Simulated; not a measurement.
# Ni3BPt: magnetic order and moments

Aim, for Ni3BPt: relax the cell, then find which magnetic order is lowest.

Program: an electronic-structure code. Level of theory: DFT PBE, scalar-relativistic, plane waves, PAW for the base; runs at other levels say so in their headings and inputs. These are calculated values, not measurements.

**1. Starting point**

Symmetry: Pm-3m, No. 221, cubic system. The conventional cell has a = 3.778 Å, b = 3.778 Å, c = 3.778 Å, α = 90.00°, β = 90.00°, γ = 90.00°. Pt (site symmetry m-3m) is surrounded by 12 Ni at 2.67 Å. B (site symmetry m-3m) is surrounded by 6 Ni at 1.89 Å. Ni (site symmetry 4/mmm) has 2 B at 1.89 Å as nearest neighbours.

Structure file:

```cif
data_structure
_symmetry_space_group_name_H-M 'P 1'
_symmetry_Int_Tables_number 1
_cell_length_a 3.7780
_cell_length_b 3.7780
_cell_length_c 3.7780
_cell_angle_alpha 90.000
_cell_angle_beta 90.000
_cell_angle_gamma 90.000
_cell_volume 53.92
loop_
_atom_site_label
_atom_site_type_symbol
_atom_site_fract_x
_atom_site_fract_y
_atom_site_fract_z
_atom_site_occupancy
Pt1 Pt 0.00000 0.00000 0.00000 1
B1 B 0.50000 0.50000 0.50000 1
Ni1 Ni 0.50000 0.50000 0.00000 1
Ni2 Ni 0.50000 0.00000 0.50000 1
Ni3 Ni 0.00000 0.50000 0.50000 1
```

This is a hypothetical structure, made by putting the elements on a prototype's sites.

**2. Probe: one point at the start**

input.yaml

```yaml
crystal:
  lattice:
    - [3.7779700475, 0.0, 0.0]
    - [0.0, 3.7779700475, 0.0]
    - [0.0, 0.0, 3.7779700475]
  atoms:
    - { symbol: Pt, position: [0.0, 0.0, 0.0] }
    - { symbol: B, position: [0.5, 0.5, 0.5] }
    - { symbol: Ni, position: [0.5, 0.5, 0.0], spin: 1.0 }
    - { symbol: Ni, position: [0.5, 0.0, 0.5], spin: 1.0 }
    - { symbol: Ni, position: [0.0, 0.5, 0.5], spin: 1.0 }
basis:
  ecutwfc: 420
kpoints:
  mp_grid: { grid: [6, 6, 6] }
hamiltonian:
  xc: pbe
scf:
  occupations: { method: gaussian, width: 0.1 }
  lower_state_search: "off"
output:
  forces: true
  stress: true
  eigenvalues: true
  populations: true
magnetization:
  spin_polarized: true
```

The run is started by

```console
dft run input.yaml --threads 1 --pin off --max-ram 2560MiB --backend cpu --events-out ev --progress --plain --runs-dir out
```

Log, shortened:

```text
Warning: RAYON_NUM_THREADS=1 ignored (pool sized by the plan → 1); use --threads N
[...]
Pseudopotentials: kind: paw
Pseudopotential: Pt, paw, valence charge 18, recommended cutoff 420 eV (normal), Pt.paw
Pseudopotential: B, paw, valence charge 3, recommended cutoff 420 eV (normal), B.paw
Pseudopotential: Ni, paw, valence charge 18, recommended cutoff 420 eV (normal), Ni.paw
Functional definition: PBE
[...]
Crystal: 5 atoms, lattice volume = 53.923 Å³
Basis set: ecut = 420 eV, 1021 PW (Γ), exchange–correlation on 54×54×54 points (8 copies of the dense FFT grid, shifted against one another)
Bands: 47, of which v1, the nominal top of the filled ones, is band 38 counted from 1 (37 counted from 0)
Symmetry: 48 space group operations
[...]
  atom   1  Pt    -0.00000000    -0.00000000    -0.00000000
  atom   2  B      0.00000000     0.00000000     0.00000000
  atom   3  Ni     0.00000000     0.00000000     0.00000000
  atom   4  Ni     0.00000000    -0.00000000     0.00000000
  atom   5  Ni     0.00000000     0.00000000     0.00000000
[...]
--- Stress (GPa, compression-positive) ---
       11.075770       0.000000       0.000000
        0.000000      11.075770       0.000000
        0.000000      -0.000000      11.075770
  P = ⅓ Tr σ = 11.0758 GPa (110.758 kbar)
--- Band table (eV; the first three rows and the last of 40) ---
[...]
--- Löwdin populations: 5 sites ---
  site symbol       q [e]    m [muB]
     0     Pt     17.9921     0.0461
     1      B      3.9562    -0.0011
     2     Ni     17.4640     0.0343
     3     Ni     17.4640     0.0343
     4     Ni     17.4640     0.0343
  spilling = 0.008796 (of n_electrons = 75.000000)
```

Wall time 30 s (1 thread of Arm Neoverse N1, shared host); peak memory 0.38 GiB.

By site:

```csv
atom,moment in the atom's sphere (μB),Löwdin electrons
Pt1,0.04,17.99
B2,0.00,3.96
Ni3,0.03,17.46
Ni4,0.03,17.46
Ni5,0.03,17.46
```

The Löwdin counts miss 0.66 of the 75 electrons, which the atomic orbitals do not span, so they are no charges.

Read-out: pressure 11.1 GPa, largest force 0.00 eV/Å, gap on this mesh none (metal). Stress or forces are large, so a loose relaxation on a coarse mesh comes first.

**3. A loose first relaxation**

input.yaml

```yaml
crystal:
  lattice:
    - [3.7779700475, 0.0, 0.0]
    - [0.0, 3.7779700475, 0.0]
    - [0.0, 0.0, 3.7779700475]
  atoms:
    - { symbol: Pt, position: [0.0, 0.0, 0.0], spin: 0.09 }
    - { symbol: B, position: [0.5, 0.5, 0.5] }
    - { symbol: Ni, position: [0.5, 0.5, 0.0], spin: 0.07 }
    - { symbol: Ni, position: [0.5, 0.0, 0.5], spin: 0.07 }
    - { symbol: Ni, position: [0.0, 0.5, 0.5], spin: 0.07 }
basis:
  ecutwfc: 420
kpoints:
  mp_grid: { grid: [6, 6, 6] }
hamiltonian:
  xc: pbe
scf:
  occupations: { method: gaussian, width: 0.1 }
output:
  forces: true
  stress: true
  eigenvalues: true
  populations: true
magnetization:
  spin_polarized: true
relax:
  adjacent_minimum: "off"
  f_tol: 0.05
  max_steps: 80
  cell: { stress_tol: 0.5 }
```

The run is started by

```console
dft run input.yaml --threads 1 --pin off --max-ram 2560MiB --backend cpu --events-out ev --progress --plain --runs-dir out
```

Log:

```text
Warning: RAYON_NUM_THREADS=1 ignored (pool sized by the plan → 1); use --threads N
Engine: dft, aarch64-unknown-linux-gnu
[... 5 set-up lines as earlier in the session ...]
  parameter kappa = 0.804
  parameter beta = 0.06672455060314922
  exchange = pbe_x(kappa = kappa, mu = beta*pi^2/3)
  correlation = pbe_c(beta = beta)
Crystal: 5 atoms, lattice volume = 53.923 Å³
Basis set: ecut = 420 eV, 1021 PW (Γ), exchange–correlation on 54×54×54 points (8 copies of the dense FFT grid, shifted against one another)
Bands: 46, of which v1, the nominal top of the filled ones, is band 38 counted from 1 (37 counted from 0)
[... 1 set-up line as earlier in the session ...]
Space group: Pm-3m (ITA 221), of the structure as read, at distance tolerance 3.8e-5 Å
Magnetic group: BNS 221.92 (UNI 1594), of the structure as read, at distance tolerance 3.8e-5 Å
k-points: 20 of 216
Non-local potential: Pt, projectors of the file, l = 0: 3, l = 1: 2, l = 2: 2, l = 3: 1
Non-local potential: B, projectors of the file, l = 0: 2, l = 1: 2, l = 2: 1
Non-local potential: Ni, projectors of the file, l = 0: 3, l = 1: 2, l = 2: 3, l = 3: 1
PAW form: soft (Blöchl's): semilocal exchange-correlation on the pseudo side does not see the compensation charge
PAW one-centre angular grid: Pt, 590 points (default); XC on 64 Gauss nodes
PAW one-centre angular grid: B, 110 points (default); XC on 64 Gauss nodes
PAW one-centre angular grid: Ni, 590 points (default); XC on 64 Gauss nodes
Initial density: superposition of atomic densities (chi_scale 0.1, normalization cell)
Starting moments: Σ|m| = 0.3 μB on 4 of 5 sites
Initial wavefunctions: pseudopotential atomic-orbital guess
Functional: x = pbe(κ = 0.804, μ = 0.2195149727645171), c = pbe(β = 0.06672455060314922)
SCF iter   1: F=—  HF=-30196.830919 eV  |F-HF|=—  |Δ(HF+E_count)|=         —  Δρ=6.77e-2 (↑6.64e-2 ↓6.77e-2)  dr2=1.31e1  dr2_m=3.93e-3  M=0.299 μB ∫|m|=0.301 μB  β_m=0.30  ethr=3.10e-3  ⟨swp⟩=5.8  Hψ=5871  notcnv=0  defer=24
Mixer restart at iter 1: flushing history
preconditioner: auto → Kerker (q_TF=auto, 2.883 Å⁻¹)  [metal: Δε(μ)=0.041 eV  Ē_g=7.922 eV  σ=0.100 eV  W_gap=0.23  n_scr=26 (ndim 8)  ℏωp=33.2 eV  f_vac=0.000  D(μ)=8.93/eV (n_scr^D=146)]
spin=Collinear: Kerker preconditioning applied to the charge; magnetization (m = ρ↑ − ρ↓) channel mixes plain (no charge-response kernel on spin).
SCF iter   2: F=—  HF=-30194.869517 eV  |F-HF|=—  |Δ(HF+E_count)|=    1.96e0  Δρ=4.11e-2 (↑4.11e-2 ↓3.93e-2)  dr2=6.50e0  dr2_m=1.48e-3  M=0.296 μB ∫|m|=0.298 μB  β_m=0.39  ethr=3.10e-3  ⟨swp⟩=2.3  Hψ=3027  notcnv=0  defer=79
SCF iter   3: F=—  HF=-30196.574412 eV  |F-HF|=—  |Δ(HF+E_count)|=    1.70e0  Δρ=2.27e-2 (↑2.27e-2 ↓2.20e-2)  dr2=2.37e0  dr2_m=9.06e-4  M=0.304 μB ∫|m|=0.307 μB  β_m=0.59  ethr=3.10e-3  ⟨swp⟩=3.1  Hψ=2915  notcnv=0  defer=75
SCF iter   4: F=—  HF=-30197.872964 eV  |F-HF|=—  |Δ(HF+E_count)|=    1.30e0  Δρ=2.11e-2 (↑2.03e-2 ↓2.11e-2)  dr2=8.41e-1  dr2_m=3.85e-4  M=0.291 μB ∫|m|=0.300 μB  β_m=0.71  ethr=3.10e-3  ⟨swp⟩=2.4  Hψ=2583  notcnv=0  defer=72
SCF iter   5: F=—  HF=-30197.908060 eV  |F-HF|=—  |Δ(HF+E_count)|=   3.51e-2  Δρ=5.85e-3 (↑5.85e-3 ↓5.16e-3)  dr2=3.30e-2  dr2_m=9.20e-5  M=0.277 μB ∫|m|=0.292 μB  β_m=0.86  ethr=1.12e-3  ⟨swp⟩=2.1  Hψ=2757  notcnv=0  defer=70
SCF iter   6: F=—  HF=-30197.918444 eV  |F-HF|=—  |Δ(HF+E_count)|=         —  Δρ=2.34e-3 (↑2.34e-3 ↓1.17e-3)  dr2=3.49e-3  dr2_m=4.02e-4  M=0.251 μB ∫|m|=0.268 μB  β_m=0.86  ethr=4.40e-5  ⟨swp⟩=2.0  Hψ=2976  notcnv=0  defer=70
Mixer restart at iter 6: flushing history
SCF iter   7: F=—  HF=-30197.920308 eV  |F-HF|=—  |Δ(HF+E_count)|=   1.86e-3  Δρ=2.69e-3 (↑1.33e-3 ↓2.69e-3)  dr2=5.10e-3  dr2_m=2.69e-4  M=0.234 μB ∫|m|=0.250 μB  β_m=0.71  ethr=4.66e-6  ⟨swp⟩=2.0  Hψ=3363  notcnv=0  defer=70
SCF iter   8: F=—  HF=-30197.919219 eV  |F-HF|=—  |Δ(HF+E_count)|=   1.09e-3  Δρ=1.45e-3 (↑1.45e-3 ↓6.28e-4)  dr2=1.09e-3  dr2_m=2.08e-4  M=0.229 μB ∫|m|=0.245 μB  β_m=0.62  ethr=4.66e-6  ⟨swp⟩=2.0  Hψ=3308  notcnv=0  defer=70
SCF iter   9: F=—  HF=-30197.919093 eV  |F-HF|=—  |Δ(HF+E_count)|=   1.26e-4  Δρ=6.21e-4 (↑6.21e-4 ↓5.53e-4)  dr2=5.10e-5  dr2_m=1.57e-4  M=0.211 μB ∫|m|=0.226 μB  β_m=0.88  ethr=1.45e-6  ⟨swp⟩=2.1  Hψ=2403  notcnv=0  defer=70
SCF iter  10: F=—  HF=-30197.919097 eV  |F-HF|=—  |Δ(HF+E_count)|=   3.38e-6  Δρ=4.49e-4 (↑2.56e-4 ↓4.49e-4)  dr2=3.91e-5  dr2_m=5.75e-5  M=0.195 μB ∫|m|=0.208 μB  β_m=0.94  ethr=6.80e-8  ⟨swp⟩=2.2  Hψ=3062  notcnv=0  defer=70
SCF iter  11: F=—  HF=-30197.919084 eV  |F-HF|=—  |Δ(HF+E_count)|=   1.23e-5  Δρ=2.51e-4 (↑2.51e-4 ↓1.69e-4)  dr2=1.33e-5  dr2_m=1.92e-5  M=0.177 μB ∫|m|=0.189 μB  β_m=0.97  ethr=5.21e-8  ⟨swp⟩=2.0  Hψ=2822  notcnv=0  defer=70
SCF iter  12: F=—  HF=-30197.919092 eV  |F-HF|=—  |Δ(HF+E_count)|=   7.94e-6  Δρ=1.47e-4 (↑1.47e-4 ↓9.90e-5)  dr2=2.56e-5  dr2_m=6.02e-7  M=0.158 μB ∫|m|=0.168 μB  β_m=0.98  ethr=1.77e-8  ⟨swp⟩=2.0  Hψ=3227  notcnv=0  defer=70
SCF iter  13: F=—  HF=-30197.919088 eV  |F-HF|=—  |Δ(HF+E_count)|=   4.27e-6  Δρ=4.60e-5 (↑2.71e-5 ↓4.60e-5)  dr2=7.55e-7  dr2_m=5.27e-7  M=0.154 μB ∫|m|=0.164 μB  β_m=0.94  ethr=1.77e-8  ⟨swp⟩=2.0  Hψ=2475  notcnv=0  defer=70
SCF iter  14: F=—  HF=-30197.919088 eV  |F-HF|=—  |Δ(HF+E_count)|=   3.25e-7  Δρ=3.92e-5 (↑8.37e-6 ↓3.92e-5)  dr2=6.55e-7  dr2_m=1.61e-7  M=0.150 μB ∫|m|=0.160 μB  β_m=0.97  ethr=1.01e-9  ⟨swp⟩=2.1  Hψ=2953  notcnv=0  defer=70
SCF iter  15: F=—  HF=-30197.919088 eV  |F-HF|=—  |Δ(HF+E_count)|=   3.76e-8  Δρ=5.95e-6 (↑2.34e-6 ↓5.95e-6)  dr2=8.11e-9  dr2_m=6.54e-9  M=0.146 μB ∫|m|=0.155 μB  β_m=0.98  ethr=8.74e-10  ⟨swp⟩=2.1  Hψ=2846  notcnv=0  defer=70
SCF iter  16: F=—  HF=-30197.919088 eV  |F-HF|=—  |Δ(HF+E_count)|=   6.18e-9  Δρ=8.36e-7 (↑7.34e-7 ↓8.36e-7)  dr2=7.33e-10  dr2_m=6.26e-11  M=0.147 μB ∫|m|=0.156 μB  β_m=0.99  ethr=1.08e-11  ⟨swp⟩=2.0  Hψ=3357  notcnv=0  defer=70
SCF iter  17: F=-30197.919088 eV  HF=-30197.919088 eV  |F-HF|=5.82e-10  |Δ(HF+E_count)|=  1.78e-10  Δρ=5.74e-7 (↑5.74e-7 ↓5.61e-7)  dr2=6.22e-10  dr2_m=8.98e-13  M=0.147 μB ∫|m|=0.156 μB  ethr=1.00e-12  ⟨swp⟩=7.8  Hψ=5996  notcnv=0
SCF 1 converged in 17 iterations: F = -30197.919088 eV  dr2 = 6.22e-10
relax step   1: F+E_penalty+E_count = -30197.91908836 eV  Δ(F+E_penalty+E_count) = +0.000e0 eV  max|allowed force component| = 1.862e-28 eV/Å  Δτ_max = 0.0000 Å  P = +11.076 GPa  Ω = 53.923 Å³  (17 SCF iters, dr2 threshold 1.00e-7 eV, accepted)
[... 24 lines left out ...]
relax step   2: F+E_penalty+E_count = -30197.99290822 eV  Δ(F+E_penalty+E_count) = -7.382e-2 eV  max|allowed force component| = 5.469e-30 eV/Å  Δτ_max = 0.0000 Å  P = +4.243 GPa  Ω = 55.509 Å³  energy of the carried Pulay correction = -1.077e-3 eV  (14 SCF iters, dr2 threshold 5.00e-7 eV, accepted)
[... 21 lines left out ...]
relax step   3: F+E_penalty+E_count = -30198.00679220 eV  Δ(F+E_penalty+E_count) = -1.388e-2 eV  max|allowed force component| = 1.049e-29 eV/Å  Δτ_max = 0.0000 Å  P = +0.347 GPa  Ω = 56.541 Å³  energy of the carried Pulay correction = -1.761e-3 eV  (15 SCF iters, dr2 threshold 5.00e-7 eV, accepted)
[... 12 lines left out ...]
relax step   4: F+E_penalty+E_count = -30198.00856405 eV  Δ(F+E_penalty+E_count) = -1.772e-3 eV  max|allowed force component| = 1.099e-29 eV/Å  Δτ_max = 0.0000 Å  P = +0.364 GPa  Ω = 56.541 Å³  stress off target by 3.64e-1 GPa  SCF on the basis re-selected at this cell (its energy is not comparable with the rows above)  (8 SCF iters)
basis re-selected at this cell: Δ(F+E_penalty+E_count) = -1.772e-3 eV, ΔP = +0.017 GPa vs the last step (what re-selecting the basis moved, of the pressure what is left beyond the Pulay correction that the steps carried, after the strain that the cell walked since its last selection, with what the two solves' SCF thresholds leave and, on support functions, any second-order correction that the steps lacked; it is no measure of the basis error at this ecutwfc). This SCF's stress stands 3.64e-1 GPa from its target on what of the cell is left free (relax.cell.stress_tol is 5.00e-1 GPa) and its largest allowed force component is 1.10e-29 eV/Å (relax.f_tol is 5.00e-2 eV/Å): within both
SCF converged after 8 iterations
Magnetization: 0.2346 μB (37.6173 up, 37.3827 down)
Absolute magnetization: 0.2508 μB (∫|ρ↑−ρ↓|, with the PAW one-centre terms)
Spin contamination: 0.0027 ħ² per cell (⟨S²⟩ above its minimum at these occupations)
Per-site moments (μB) at R_I (Å): [(0.0676265386577262, 1.1195155241000605), (-0.0014137599701887244, 0.7916170187347645), (0.05561645872472294, 0.7916170187347645), (0.055616458724723296, 0.7916170187347645), (0.055616458724722935, 0.7916170187347645)]
Free energy (F): -30198.008564 eV
Harris-Foulkes:  -30198.008564 eV  (|F-HF|=3.50e-9)
Internal energy: -30197.977105 eV  (E = F + TS)
E sigma→0 (E₀):  -30197.992834 eV
Entropy (-TS):   -0.031460 eV (-6.292 meV/atom)
Fermi energy:    17.555801 eV
--- Per-component energies (eV) ---
  E_band       = -1074.549303
  E_kinetic    = 1533.951599
  E_local      = -12743.690407  (includes V_loc(G=0)·N_el)
  E_nonlocal   = 2122.960632
  E_hartree    = 5276.869286
  E_xc         = -548.096952
  E_vxc        = -668.690357  (∫ρ·V_xc dr)
  E_paw        = -14424.968863  (= ΣΔE_a)
  E_vpaw       = -1872.813972  (= ΣTr[D̂ρ^β])
  E_aug_tail   = 0.001705  (compensation charges beyond the density's cutoff)
  E_ewald      = -11415.004105
  E_smearing   = -0.031460  (= −TS)
  E_closure    = 0.000000  (closes the sum)
  Σ components = -30198.008564   (vs F -30198.008564, Δ=0.00e0)
--- Forces (eV/Å), atoms counted from 1 ---
  atom   1  Pt    -0.00000000    -0.00000000    -0.00000000
  atom   2  B      0.00000000    -0.00000000     0.00000000
  atom   3  Ni    -0.00000000    -0.00000000     0.00000000
  atom   4  Ni     0.00000000     0.00000000    -0.00000000
  atom   5  Ni    -0.00000000    -0.00000000    -0.00000000
  max |Σ_I F_I| component: 1.87e-29 eV/Å
--- Stress (GPa, compression-positive) ---
        0.364312       0.000000       0.000000
        0.000000       0.364312      -0.000000
        0.000000      -0.000000       0.364312
  P = ⅓ Tr σ = 0.3643 GPa (3.643 kbar)
--- Band table (eV; the first three rows and the last of 40) ---
  k-point 0 ↑: bands = ["-85.6824", "-85.6719", "-85.6719", "-80.2497", "-46.4382", "-46.4382", "-46.4382", "-45.9017", "-45.9017", "-45.9017", "-45.8951", "-45.8951", "-45.8951", "-34.4747", "-34.4747", "-34.4747", "6.6600", "11.6783", "12.8694", "12.8694", "13.4513", "13.4513", "13.4513", "15.2863", "15.2863", "15.2863", "15.7269", "15.7269", "15.7269", "15.9451", "15.9451", "16.8589", "16.8589", "16.8589", "17.1371", "17.2008", "17.2008", "17.7727", "17.7727", "17.7727", "22.0722", "24.8994", "24.8994", "24.8994", "25.4035", "25.4035"]
[... 3 lines left out ...]
--- Relaxed structure (3 steps of the walk, 3 accepted, 1 SCFs on fresh bases) ---
  F+E_penalty+E_count = -30198.00856405 eV   max|allowed force component| = 1.099e-29 eV/Å   (the final SCF, on the basis selected at the relaxed cell)
  cell:  # Å, volume = 56.5410 Å³
    - [3.838143121138252, 1.604941620322695e-35, -1.9259299443872356e-34]
    - [1.4444474582904267e-34, 3.838143121138252, -3.209883240645393e-35]
    - [-1.9259299443872356e-34, -3.209883240645393e-35, 3.838143121138252]
  atoms:
    - { symbol: Pt, position: [2.3449835845173932e-34, -5.0977904011213185e-36, 1.6992634670279542e-36] }
    - { symbol: B, position: [0.5, 0.5, 0.5] }
    - { symbol: Ni, position: [0.5, 0.5, -6.797053868136924e-36] }
    - { symbol: Ni, position: [0.5, -5.0977904010981356e-36, 0.5] }
    - { symbol: Ni, position: [-7.136906561571116e-35, 0.5, 0.5] }
--- Löwdin populations: 5 sites ---
  site symbol       q [e]    m [muB]
     0     Pt     18.0102     0.0716
     1      B      3.9643    -0.0015
     2     Ni     17.4586     0.0557
     3     Ni     17.4586     0.0557
     4     Ni     17.4586     0.0557
  spilling = 0.008663 (of n_electrons = 75.000000)
```

Run time: 81 s. Hardware: 1 thread of Arm Neoverse N1, shared host; peak memory 0.41 GiB.

The steps of the relaxation:

```csv
step,energy from step 1 (eV/cell),largest force component (eV/Å),pressure (GPa),volume (Å³)
1,0.0000,0.0000,11.08,53.92
2,-0.0738,0.0000,4.24,55.51
3,-0.0877,0.0000,0.35,56.54
4,-0.0895,0.0000,0.36,56.54
```

Step 1 is the start. Step 4 repeats the geometry before it on a plane-wave basis chosen anew for that cell, so its energy need not be comparable with the rows above.

|  | before | after | change |
| --- | --- | --- | --- |
| a (Å) | 3.778 | 3.838 | +1.6 % |
| b (Å) | 3.778 | 3.838 | +1.6 % |
| c (Å) | 3.778 | 3.838 | +1.6 % |
| volume (Å³/atom) | 10.78 | 11.31 | +4.9 % |
| shortest distance (Å) | 1.889 | 1.919 | +1.6 % |
| space group (0.01 Å) | Pm-3m | Pm-3m | same |

The run keeps the 48 symmetry operations of the start, so it could not have lowered the symmetry.

Per atom:

```csv
atom,moment in the atom's sphere (μB),Löwdin electrons
Pt1,0.07,18.01
B2,0.00,3.96
Ni3,0.06,17.46
Ni4,0.06,17.46
Ni5,0.06,17.46
```

The Löwdin counts miss 0.65 of the 75 electrons, which the atomic orbitals do not span, so they are no charges.

[end of part 1 of 4]
